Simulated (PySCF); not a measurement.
# C5H4BrN: NMR shieldings, spin-spin couplings, relativistic core levels

Aim: compute the NMR shieldings, spin-spin couplings, relativistic core levels of C5H4BrN (`Brc1ccncc1`).

Computed with PySCF 2.14.0 and routines of our own; the level stands in each step. Atoms count from 0.

### Step 1. The system as given

11 atoms, charge 0, multiplicity 1; geometry from: GFN2-xTB.

### Step 2. Relaxing the molecule at PBE0-D3(BJ)/def2-SVP

What the job is given:

```
{"job": {"xc": "PBE0", "basis": "def2-SVP", "d3": "d3bj", "grid": 1, "maxiter": 30, "shake": 0.01, "kind": "geom"}, "charge": 0, "multiplicity": 1}
Br    -0.881480     2.836250     0.195030
C     -0.334580     1.042100     0.065800
C     -1.285380     0.025460     0.006340
C     -0.753500    -1.269550    -0.077450
N      0.494400    -1.583600    -0.118960
C      1.371420    -0.587680    -0.058760
C      1.032120     0.744820     0.032260
H     -2.307320     0.240710     0.036690
H     -1.472150    -2.103120    -0.100070
H      2.412690    -0.890320    -0.076340
H      1.761890     1.519100     0.079790
```

Launch:

```
> OMP_NUM_THREADS=1 python heavy_run.py task.json out
```

This one command runs all jobs of the session in turn.

The program printed:

```text
step   0  E = -2820.76594998  max force = 0.056016
step   1  E = -2820.77056447  max force = 0.015229
step   2  E = -2820.77058199  max force = 0.008177
step   3  E = -2820.77080765  max force = 0.004247
step   4  E = -2820.77084495  max force = 0.002809
step   5  E = -2820.77086150  max force = 0.001236
step   6  E = -2820.77086817  max force = 0.000386
optimisation converged
```

Wall time 51 s (1 thread of Arm Neoverse V2, shared host); peak memory 0.52 GiB.

Relaxation path:

```
step  energy from step 0 (eV)  largest force component (eV/Å)
   0                   0.0000                          2.8805
   1                  -0.1256                          0.7831
   2                  -0.1260                          0.4205
   3                  -0.1322                          0.2184
   4                  -0.1332                          0.1444
   5                  -0.1336                          0.0636
   6                  -0.1338                          0.0198
```

Close pairs (by a distance rule), those that changed most:

```
  bond  before (Å)  after (Å)  change (Å)
 C2–H7       1.045      1.091      +0.046
 C3–N4       1.287      1.330      +0.042
C6–H10       1.065      1.091      +0.026
 C5–C6       1.378      1.395      +0.017
 C5–H9       1.085      1.096      +0.012
 C2–C3       1.402      1.395      -0.007
 C1–C6       1.399      1.392      -0.007
 C3–H8       1.101      1.096      -0.005
```

The next job starts from the end point, and lists it.

```
                         at the end point                value
  point group (found at 0.08 Å tolerance)                  C2v
rotational constants (GHz, main isotopes)  6.039, 0.988, 0.849
                        dipole moment (D)                 0.81
```

### Step 3. NMR shieldings: PBE0/pcJ-1 Br:dyall-v2z, spin–orbit

What the job is given:

```
{"job": {"kind": "hnmr", "xc": "PBE0", "basis": {"default": "pcJ-1", "Br": "dyall-v2z"}, "rel": "so"}, "charge": 0, "multiplicity": 1}
Br    -0.510183     3.203118     0.323121
C      0.030177     1.405565     0.190639
C     -0.918285     0.387587     0.134322
C     -0.452159    -0.923777     0.036954
N      0.835031    -1.254338    -0.004859
C      1.723300    -0.267014     0.049231
C      1.383647     1.082858     0.147537
H     -1.986484     0.605655     0.164989
H     -1.172064    -1.749146    -0.009533
H      2.780446    -0.554648     0.012916
H      2.152233     1.855754     0.189119
```

With the program's defaults for keys left out, this is: PBE0/pcJ-1 Br:dyall-v2z GIAO NMR shielding, X2C with spin-orbit coupling, screened-nuclear two-electron part, Gaussian nuclei, gas phase.

The program printed:

```text
spin-free SCF
coarse grid: 48240 points
cycle   1  E = -2853.4837703163  dE =  1.092e+00  |g| = 3.921e-01  |ddm| = 3.317e+00
cycle   2  E = -2853.4587024211  dE =  2.507e-02  |g| = 4.826e-01  |ddm| = 7.810e-01
cycle   3  E = -2853.5075734608  dE = -4.887e-02  |g| = 1.359e-01  |ddm| = 5.270e-01
cycle   4  E = -2853.5110792339  dE = -3.506e-03  |g| = 6.364e-02  |ddm| = 1.614e-01
cycle   5  E = -2853.5121049455  dE = -1.026e-03  |g| = 9.478e-03  |ddm| = 6.281e-02
cycle   6  E = -2853.5121259149  dE = -2.097e-05  |g| = 2.552e-03  |ddm| = 1.026e-02
cycle   7  E = -2853.5121270414  dE = -1.126e-06  |g| = 5.966e-04  |ddm| = 2.013e-03
final grid: 101600 points
cycle   8  E = -2853.5123012979  dE = -2.977e-08  |g| = 9.481e-04  |ddm| = 1.776e-03
cycle   9  E = -2853.5123011510  dE =  1.469e-07  |g| = 1.159e-03  |ddm| = 1.496e-03
cycle  10  E = -2853.5123014271  dE = -2.761e-07  |g| = 1.758e-04  |ddm| = 9.574e-04
cycle  11  E = -2853.5123014297  dE = -2.569e-09  |g| = 1.141e-04  |ddm| = 2.343e-04
cycle  12  E = -2853.5123014331  dE = -3.432e-09  |g| = 2.290e-05  |ddm| = 1.236e-04
converged SCF energy = -2853.5123014331
two-component SCF
cycle   1  E = -2853.4454888372  dE = -2.853e+03  |FDS-SDF| = 2.194e+01
cycle   2  E = -2853.5901902136  dE = -1.447e-01  |FDS-SDF| = 9.657e-02
cycle   3  E = -2853.5903214234  dE = -1.312e-04  |FDS-SDF| = 4.037e-03
cycle   4  E = -2853.5903308565  dE = -9.433e-06  |FDS-SDF| = 1.878e-03
cycle   5  E = -2853.5903320640  dE = -1.208e-06  |FDS-SDF| = 9.476e-04
cycle   6  E = -2853.5903325523  dE = -4.883e-07  |FDS-SDF| = 1.540e-04
cycle   7  E = -2853.5903325660  dE = -1.373e-08  |FDS-SDF| = 1.243e-04
cycle   8  E = -2853.5903325697  dE = -3.716e-09  |FDS-SDF| = 2.126e-05
converged, E = -2853.5903325697

Field gradients (au) and densities at the nuclei (bohr^-3)
atom        Vxx        Vyy        Vzz        centre      nuclear mean
  0 Br    -3.7526    -4.4384     8.1910      40817.467      40757.714
  1 C      0.1539     0.2252    -0.3791        125.929        125.927
  2 C     -0.0898    -0.1551     0.2449        125.882        125.879
  3 C     -0.0962    -0.2117     0.3079        125.901        125.899
  4 N      0.3714     0.7328    -1.1042        204.726        204.721
  5 C     -0.0967    -0.2115     0.3081        125.901        125.899
  6 C     -0.0902    -0.1550     0.2452        125.882        125.880
  7 H     -0.1359    -0.1608     0.2967          0.470          0.470
  8 H     -0.1327    -0.1528     0.2855          0.476          0.476
  9 H     -0.1327    -0.1528     0.2856          0.476          0.476
 10 H     -0.1358    -0.1606     0.2964          0.470          0.470
without picture change
  0 Br                           8.4671                     66240.827

Core orbital energies (eV)
atom   shell        mean    spread
  0 Br 1s       -13365.115   0.000
  0 Br 2s        -1754.440   0.000
  0 Br 3s         -247.455   0.000
  0 Br 4s          -22.889   0.000
  0 Br 2p1/2     -1578.061   0.000
  0 Br 2p3/2     -1530.710   0.070
  0 Br 3p1/2      -185.751   0.000
  0 Br 3p3/2      -178.808   0.238
  0 Br 3d3/2       -71.825   0.266
  0 Br 3d5/2       -70.733   0.359

Shielding tensors (ppm)
atom      isotropic    diamagn.    paramagn.     s11        s22        s33       span
  0 Br     2302.50     2987.22     -684.71    1884.77    1912.86    3109.88    1225.11
  1 C        43.58      251.09     -207.50     -67.43      43.40     154.78     222.21
  2 C        51.03      253.40     -202.37     -57.88      58.10     152.87     210.75
  3 C        28.29      250.56     -222.27     -80.87      23.94     141.82     222.69
  4 N       -89.78      327.58     -417.35    -406.29    -171.89     308.84     715.13
  5 C        28.28      249.92     -221.64     -80.92      23.98     141.79     222.71
  6 C        50.90      253.72     -202.82     -58.07      58.16     152.61     210.68
  7 H        23.83       30.24       -6.42      19.66      22.12      29.70      10.04
  8 H        22.74       29.22       -6.48      18.74      22.63      26.83       8.09
  9 H        22.74       28.36       -5.62      18.75      22.62      26.84       8.09
 10 H        23.82       29.84       -6.02      19.64      22.11      29.71      10.07
```

Run time: 3.4 min. Hardware: 1 thread of Arm Neoverse V2, shared host; peak memory 1.7 GiB.

From this job:

```
                       quantity       value
energy from spin-orbit coupling  -0.0780 Eh
```

The fields below are evaluated on a grid from the run's orbitals.

Frontier orbitals at PBE0/dyall-v2z+pcJ-1, with the share of their density that lies nearest to each atom:

```
orbital  energy (eV)                                     lies on
   HOMO        -7.72                                     N4 66 %
   LUMO        -1.13  C1 29 %; N4 23 %; 4 C atoms about 9 % each
```

ELF in a plane through or near 11 of the atoms.

Values, 10 rows by 14 columns:
```
0.00 0.00 0.00 0.00 0.00 0.00 0.00 0.00 0.00 0.00 0.00 0.00 0.00 0.00
0.00 0.00 0.00 0.00 0.03 0.26 0.34 0.34 0.32 0.16 0.00 0.00 0.00 0.00
0.00 0.00 0.00 0.00 0.46 0.88 0.29 0.59 0.87 0.76 0.10 0.00 0.00 0.00
0.00 0.00 0.01 0.12 0.03 0.16 0.64 0.69 0.29 0.04 0.06 0.07 0.00 0.00
0.00 0.00 0.80 1.00 1.00 0.52 0.77 0.33 0.70 0.87 1.00 0.98 0.03 0.00
0.00 0.00 0.00 0.02 0.29 0.90 0.45 0.09 0.87 0.80 0.09 0.01 0.00 0.00
0.00 0.00 0.59 0.99 1.00 0.61 0.82 0.17 0.57 0.93 1.00 0.96 0.01 0.00
0.00 0.00 0.01 0.49 0.40 0.03 0.85 0.94 0.25 0.02 0.60 0.14 0.00 0.00
0.00 0.00 0.00 0.00 0.00 0.00 0.01 0.03 0.00 0.00 0.00 0.00 0.00 0.00
0.00 0.00 0.00 0.00 0.00 0.00 0.00 0.00 0.00 0.00 0.00 0.00 0.00 0.00
```
The map spans 9.5 Å across and 11.2 Å up, centred on the molecule. Atoms in the plane (x, y in Å): Br0 (0.0, 3.0), C1 (0.0, 1.1), C2 (1.2, 0.4), C3 (1.1, -1.0), N4 (0.0, -1.7), C5 (-1.1, -1.0), C6 (-1.2, 0.4), H7 (2.2, 0.9), H8 (2.1, -1.6), H9 (-2.1, -1.6), H10 (-2.2, 0.9).

On the surface of density 0.002 e/bohr³ the electrostatic potential runs from -1.58 V near N4 to 1.21 V near H10.

### Step 4. Spin-spin couplings: PBE0/pcJ-1 Br:dyall-v2z, spin–orbit

The job, as its differences from that of step 3:

```diff
@@ -1,2 +1,2 @@
-{"job": {"kind": "hnmr", "xc": "PBE0", "basis": {"default": "pcJ-1", "Br": "dyall-v2z"}, "rel": "so"}, "charge": 0, "multiplicity": 1}
+{"job": {"kind": "hj", "xc": "PBE0", "basis": {"default": "pcJ-1", "Br": "dyall-v2z"}, "rel": "so", "atoms": [0]}, "charge": 0, "multiplicity": 1}
 Br    -0.510183     3.203118     0.323121
```

Level: PBE0/pcJ-1 Br:dyall-v2z indirect spin-spin coupling, X2C with spin-orbit coupling, screened-nuclear two-electron part, Gaussian nuclei, gas phase.

The program printed:

```text
spin-free SCF
coarse grid: 48240 points
cycle   1  E = -2853.4837703163  dE =  1.092e+00  |g| = 3.921e-01  |ddm| = 3.317e+00
cycle   2  E = -2853.4587024211  dE =  2.507e-02  |g| = 4.826e-01  |ddm| = 7.810e-01
cycle   3  E = -2853.5075734608  dE = -4.887e-02  |g| = 1.359e-01  |ddm| = 5.270e-01
cycle   4  E = -2853.5110792339  dE = -3.506e-03  |g| = 6.364e-02  |ddm| = 1.614e-01
cycle   5  E = -2853.5121049455  dE = -1.026e-03  |g| = 9.478e-03  |ddm| = 6.281e-02
cycle   6  E = -2853.5121259149  dE = -2.097e-05  |g| = 2.552e-03  |ddm| = 1.026e-02
cycle   7  E = -2853.5121270414  dE = -1.126e-06  |g| = 5.966e-04  |ddm| = 2.013e-03
final grid: 101600 points
cycle   8  E = -2853.5123012979  dE = -2.977e-08  |g| = 9.481e-04  |ddm| = 1.776e-03
cycle   9  E = -2853.5123011510  dE =  1.469e-07  |g| = 1.159e-03  |ddm| = 1.496e-03
cycle  10  E = -2853.5123014271  dE = -2.761e-07  |g| = 1.758e-04  |ddm| = 9.574e-04
cycle  11  E = -2853.5123014297  dE = -2.569e-09  |g| = 1.141e-04  |ddm| = 2.343e-04
cycle  12  E = -2853.5123014331  dE = -3.432e-09  |g| = 2.290e-05  |ddm| = 1.236e-04
converged SCF energy = -2853.5123014331
two-component SCF
cycle   1  E = -2853.4454888372  dE = -2.853e+03  |FDS-SDF| = 2.194e+01
cycle   2  E = -2853.5901902136  dE = -1.447e-01  |FDS-SDF| = 9.657e-02
cycle   3  E = -2853.5903214234  dE = -1.312e-04  |FDS-SDF| = 4.037e-03
cycle   4  E = -2853.5903308565  dE = -9.433e-06  |FDS-SDF| = 1.878e-03
cycle   5  E = -2853.5903320640  dE = -1.208e-06  |FDS-SDF| = 9.476e-04
cycle   6  E = -2853.5903325523  dE = -4.883e-07  |FDS-SDF| = 1.540e-04
cycle   7  E = -2853.5903325660  dE = -1.373e-08  |FDS-SDF| = 1.243e-04
cycle   8  E = -2853.5903325697  dE = -3.716e-09  |FDS-SDF| = 2.126e-05
converged, E = -2853.5903325697

Indirect spin-spin couplings
  i        j     bonds      J/Hz   K/1e19 T2/J   anisotropy/Hz
  0  79Br   1  13C    1     -185.78     -244.61       160.1
  0  79Br   2  13C    2       -1.83       -2.41       -47.2
  0  79Br   3  13C    3       -0.22       -0.29        18.8
  0  79Br   4  15N    4       -5.11       16.69         4.0
  0  79Br   5  13C    3       -0.12       -0.16        18.9
  0  79Br   6  13C    2       -1.58       -2.08       -47.2
  0  79Br   7   1H    3        4.37        1.45        17.9
  0  79Br   8   1H    4        4.37        1.45         6.3
  0  79Br   9   1H    4        4.36        1.44         6.3
  0  79Br  10   1H    3        4.50        1.49        18.0
```

It took 2.7 min on 1 thread of Arm Neoverse V2, shared host; peak memory 1.3 GiB.

In short:

```
                       quantity       value
energy from spin-orbit coupling  -0.0780 Eh
```

### Step 5. Relativistic core levels: PBE0/pcJ-1 Br:dyall-v2z, spin–orbit

The job, as its differences from that of step 4:

```diff
@@ -1,2 +1,2 @@
-{"job": {"kind": "hj", "xc": "PBE0", "basis": {"default": "pcJ-1", "Br": "dyall-v2z"}, "rel": "so", "atoms": [0]}, "charge": 0, "multiplicity": 1}
+{"job": {"kind": "hxps", "xc": "PBE0", "basis": {"default": "pcJ-1", "Br": "dyall-v2z"}, "rel": "so", "holes": [[0, "3d"]]}, "charge": 0, "multiplicity": 1}
 Br    -0.510183     3.203118     0.323121
```

Level: PBE0/pcJ-1 Br:dyall-v2z core ionisation, delta-SCF with one localised hole, X2C with spin-orbit coupling, screened-nuclear two-electron part, Gaussian nuclei, gas phase.

The program printed:

```text
spin-free SCF
coarse grid: 48240 points
cycle   1  E = -2853.4837703163  dE =  1.092e+00  |g| = 3.921e-01  |ddm| = 3.317e+00
cycle   2  E = -2853.4587024211  dE =  2.507e-02  |g| = 4.826e-01  |ddm| = 7.810e-01
cycle   3  E = -2853.5075734608  dE = -4.887e-02  |g| = 1.359e-01  |ddm| = 5.270e-01
cycle   4  E = -2853.5110792339  dE = -3.506e-03  |g| = 6.364e-02  |ddm| = 1.614e-01
cycle   5  E = -2853.5121049455  dE = -1.026e-03  |g| = 9.478e-03  |ddm| = 6.281e-02
cycle   6  E = -2853.5121259149  dE = -2.097e-05  |g| = 2.552e-03  |ddm| = 1.026e-02
cycle   7  E = -2853.5121270414  dE = -1.126e-06  |g| = 5.966e-04  |ddm| = 2.013e-03
final grid: 101600 points
cycle   8  E = -2853.5123012979  dE = -2.977e-08  |g| = 9.481e-04  |ddm| = 1.776e-03
cycle   9  E = -2853.5123011510  dE =  1.469e-07  |g| = 1.159e-03  |ddm| = 1.496e-03
cycle  10  E = -2853.5123014271  dE = -2.761e-07  |g| = 1.758e-04  |ddm| = 9.574e-04
cycle  11  E = -2853.5123014297  dE = -2.569e-09  |g| = 1.141e-04  |ddm| = 2.343e-04
cycle  12  E = -2853.5123014331  dE = -3.432e-09  |g| = 2.290e-05  |ddm| = 1.236e-04
converged SCF energy = -2853.5123014331
two-component SCF
cycle   1  E = -2853.4454888372  dE = -2.853e+03  |FDS-SDF| = 2.194e+01
cycle   2  E = -2853.5901902136  dE = -1.447e-01  |FDS-SDF| = 9.657e-02
cycle   3  E = -2853.5903214234  dE = -1.312e-04  |FDS-SDF| = 4.037e-03
cycle   4  E = -2853.5903308565  dE = -9.433e-06  |FDS-SDF| = 1.878e-03
cycle   5  E = -2853.5903320640  dE = -1.208e-06  |FDS-SDF| = 9.476e-04
cycle   6  E = -2853.5903325523  dE = -4.883e-07  |FDS-SDF| = 1.540e-04
cycle   7  E = -2853.5903325660  dE = -1.373e-08  |FDS-SDF| = 1.243e-04
cycle   8  E = -2853.5903325697  dE = -3.716e-09  |FDS-SDF| = 2.126e-05
converged, E = -2853.5903325697

Field gradients (au) and densities at the nuclei (bohr^-3)
atom        Vxx        Vyy        Vzz        centre      nuclear mean
  0 Br    -3.7526    -4.4384     8.1910      40817.467      40757.714
  1 C      0.1539     0.2252    -0.3791        125.929        125.927
  2 C     -0.0898    -0.1551     0.2449        125.882        125.879
  3 C     -0.0962    -0.2117     0.3079        125.901        125.899
  4 N      0.3714     0.7328    -1.1042        204.726        204.721
  5 C     -0.0967    -0.2115     0.3081        125.901        125.899
  6 C     -0.0902    -0.1550     0.2452        125.882        125.880
  7 H     -0.1359    -0.1608     0.2967          0.470          0.470
  8 H     -0.1327    -0.1528     0.2855          0.476          0.476
  9 H     -0.1327    -0.1528     0.2856          0.476          0.476
 10 H     -0.1358    -0.1606     0.2964          0.470          0.470
without picture change
  0 Br                           8.4671                     66240.827

Core orbital energies (eV)
atom   shell        mean    spread
  0 Br 1s       -13365.115   0.000
  0 Br 2s        -1754.440   0.000
  0 Br 3s         -247.455   0.000
  0 Br 4s          -22.889   0.000
  0 Br 2p1/2     -1578.061   0.000
  0 Br 2p3/2     -1530.710   0.070
  0 Br 3p1/2      -185.751   0.000
  0 Br 3p3/2      -178.808   0.238
  0 Br 3d3/2       -71.825   0.266
  0 Br 3d5/2       -70.733   0.359

hole in 3d5/2 of atom 0
cycle   1  E = -2850.4170721283  dE = -2.850e+03  |FDS-SDF| = 2.203e+00
cycle   2  E = -2850.4890232799  dE = -7.195e-02  |FDS-SDF| = 2.226e+00
cycle   3  E = -2850.7764320332  dE = -2.874e-01  |FDS-SDF| = 2.151e-01
cycle   4  E = -2850.7787130382  dE = -2.281e-03  |FDS-SDF| = 1.703e-01
cycle   5  E = -2850.7857914493  dE = -7.078e-03  |FDS-SDF| = 2.079e-02
cycle   6  E = -2850.7859142848  dE = -1.228e-04  |FDS-SDF| = 8.141e-03
cycle   7  E = -2850.7859445935  dE = -3.031e-05  |FDS-SDF| = 2.192e-03
cycle   8  E = -2850.7859497396  dE = -5.146e-06  |FDS-SDF| = 1.544e-03
cycle   9  E = -2850.7859511207  dE = -1.381e-06  |FDS-SDF| = 2.851e-04
cycle  10  E = -2850.7859511782  dE = -5.754e-08  |FDS-SDF| = 1.121e-04
converged, E = -2850.7859511782

Core binding energies (eV)
atom   line    delta-SCF   -orbital   splitting
  0 Br 3d5/2      76.241      70.73     1.092
```

Run time: 2.3 min. Hardware: 1 thread of Arm Neoverse V2, shared host; peak memory 1.4 GiB.

From this job:

```
                       quantity       value
energy from spin-orbit coupling  -0.0780 Eh
```

### Step 6. NMR shieldings: PBE0/pcJ-1 Br:dyall-v2z, non-relativistic

The job, as its differences from that of step 5:

```diff
@@ -1,2 +1,2 @@
-{"job": {"kind": "hxps", "xc": "PBE0", "basis": {"default": "pcJ-1", "Br": "dyall-v2z"}, "rel": "so", "holes": [[0, "3d"]]}, "charge": 0, "multiplicity": 1}
+{"job": {"kind": "hnmr", "xc": "PBE0", "basis": {"default": "pcJ-1", "Br": "dyall-v2z"}, "rel": "nr"}, "charge": 0, "multiplicity": 1}
 Br    -0.510183     3.203118     0.323121
```

Level: PBE0/pcJ-1 Br:dyall-v2z GIAO NMR shielding, non-relativistic, Gaussian nuclei, gas phase.

The program printed:

```text
non-relativistic SCF
coarse grid: 48240 points
cycle   1  E = -2821.2064975767  dE = -2.022e+01  |g| = 2.234e+00  |ddm| = 3.376e+00
cycle   2  E = -2821.1876719911  dE =  1.883e-02  |g| = 9.957e-01  |ddm| = 8.212e-01
cycle   3  E = -2821.1999406068  dE = -1.227e-02  |g| = 6.083e-01  |ddm| = 8.907e-01
cycle   4  E = -2821.2490498626  dE = -4.911e-02  |g| = 2.319e-01  |ddm| = 6.205e-01
cycle   5  E = -2821.2613035723  dE = -1.225e-02  |g| = 2.918e-02  |ddm| = 2.229e-01
cycle   6  E = -2821.2614684211  dE = -1.648e-04  |g| = 9.831e-03  |ddm| = 3.486e-02
cycle   7  E = -2821.2614915839  dE = -2.316e-05  |g| = 2.243e-03  |ddm| = 9.590e-03
cycle   8  E = -2821.2614924539  dE = -8.700e-07  |g| = 6.639e-04  |ddm| = 2.412e-03
final grid: 101600 points
cycle   9  E = -2821.2615162142  dE =  9.497e-08  |g| = 9.565e-04  |ddm| = 1.802e-03
cycle  10  E = -2821.2615158658  dE =  3.484e-07  |g| = 1.525e-03  |ddm| = 2.032e-03
cycle  11  E = -2821.2615164291  dE = -5.633e-07  |g| = 1.762e-04  |ddm| = 1.325e-03
cycle  12  E = -2821.2615164369  dE = -7.799e-09  |g| = 2.528e-05  |ddm| = 1.817e-04
converged SCF energy = -2821.2615164369
check of the scalar solution
cycle   1  E = -2821.2615164369  dE = -2.821e+03  |FDS-SDF| = 2.528e-05
cycle   2  E = -2821.2615164367  dE =  1.683e-10  |FDS-SDF| = 3.332e-05
converged, E = -2821.2615164367

Field gradients (au) and densities at the nuclei (bohr^-3)
atom        Vxx        Vyy        Vzz        centre      nuclear mean
  0 Br    -3.5159    -4.1645     7.6804      29275.589      29251.761
  1 C      0.1521     0.2266    -0.3787        125.353        125.351
  2 C     -0.0896    -0.1563     0.2459        125.309        125.307
  3 C     -0.0964    -0.2122     0.3085        125.328        125.326
  4 N      0.3708     0.7344    -1.1051        203.439        203.433
  5 C     -0.0969    -0.2120     0.3088        125.329        125.326
  6 C     -0.0900    -0.1562     0.2462        125.310        125.307
  7 H     -0.1359    -0.1608     0.2967          0.470          0.470
  8 H     -0.1328    -0.1529     0.2856          0.476          0.476
  9 H     -0.1328    -0.1529     0.2857          0.476          0.476
 10 H     -0.1358    -0.1607     0.2965          0.470          0.470

Core orbital energies (eV)
atom   shell        mean    spread
  0 Br 1s       -13148.770   0.000
  0 Br 2s        -1704.269   0.000
  0 Br 3s         -239.093   0.000
  0 Br 4s          -22.257   0.000
  0 Br 2p        -1534.727   0.107
  0 Br 3p         -179.325   0.365
  0 Br 3d          -72.848   0.395

Shielding tensors (ppm)
atom      isotropic    diamagn.    paramagn.     s11        s22        s33       span
  0 Br     1999.32     3123.09    -1123.78    1560.14    1580.20    2857.61    1297.47
  1 C        27.87      251.41     -223.54     -70.00      22.73     130.89     200.89
  2 C        50.18      254.19     -204.01     -57.61      56.52     151.63     209.24
  3 C        27.29      251.41     -224.12     -80.90      22.75     140.03     220.94
  4 N       -92.11      328.99     -421.11    -409.49    -173.84     306.99     716.48
  5 C        27.29      250.80     -223.51     -80.95      22.80     140.02     220.97
  6 C        50.06      254.53     -204.47     -57.79      56.58     151.38     209.17
  7 H        23.97       30.23       -6.26      19.92      22.03      29.96      10.05
  8 H        22.70       29.22       -6.51      18.72      22.51      26.88       8.16
  9 H        22.70       28.36       -5.66      18.73      22.50      26.89       8.16
 10 H        23.97       29.83       -5.87      19.90      22.02      29.98      10.08
```

Run time: 58 s. Hardware: 1 thread of Arm Neoverse V2, shared host; peak memory 1.4 GiB.

(Part 1 of 2 ends here.)
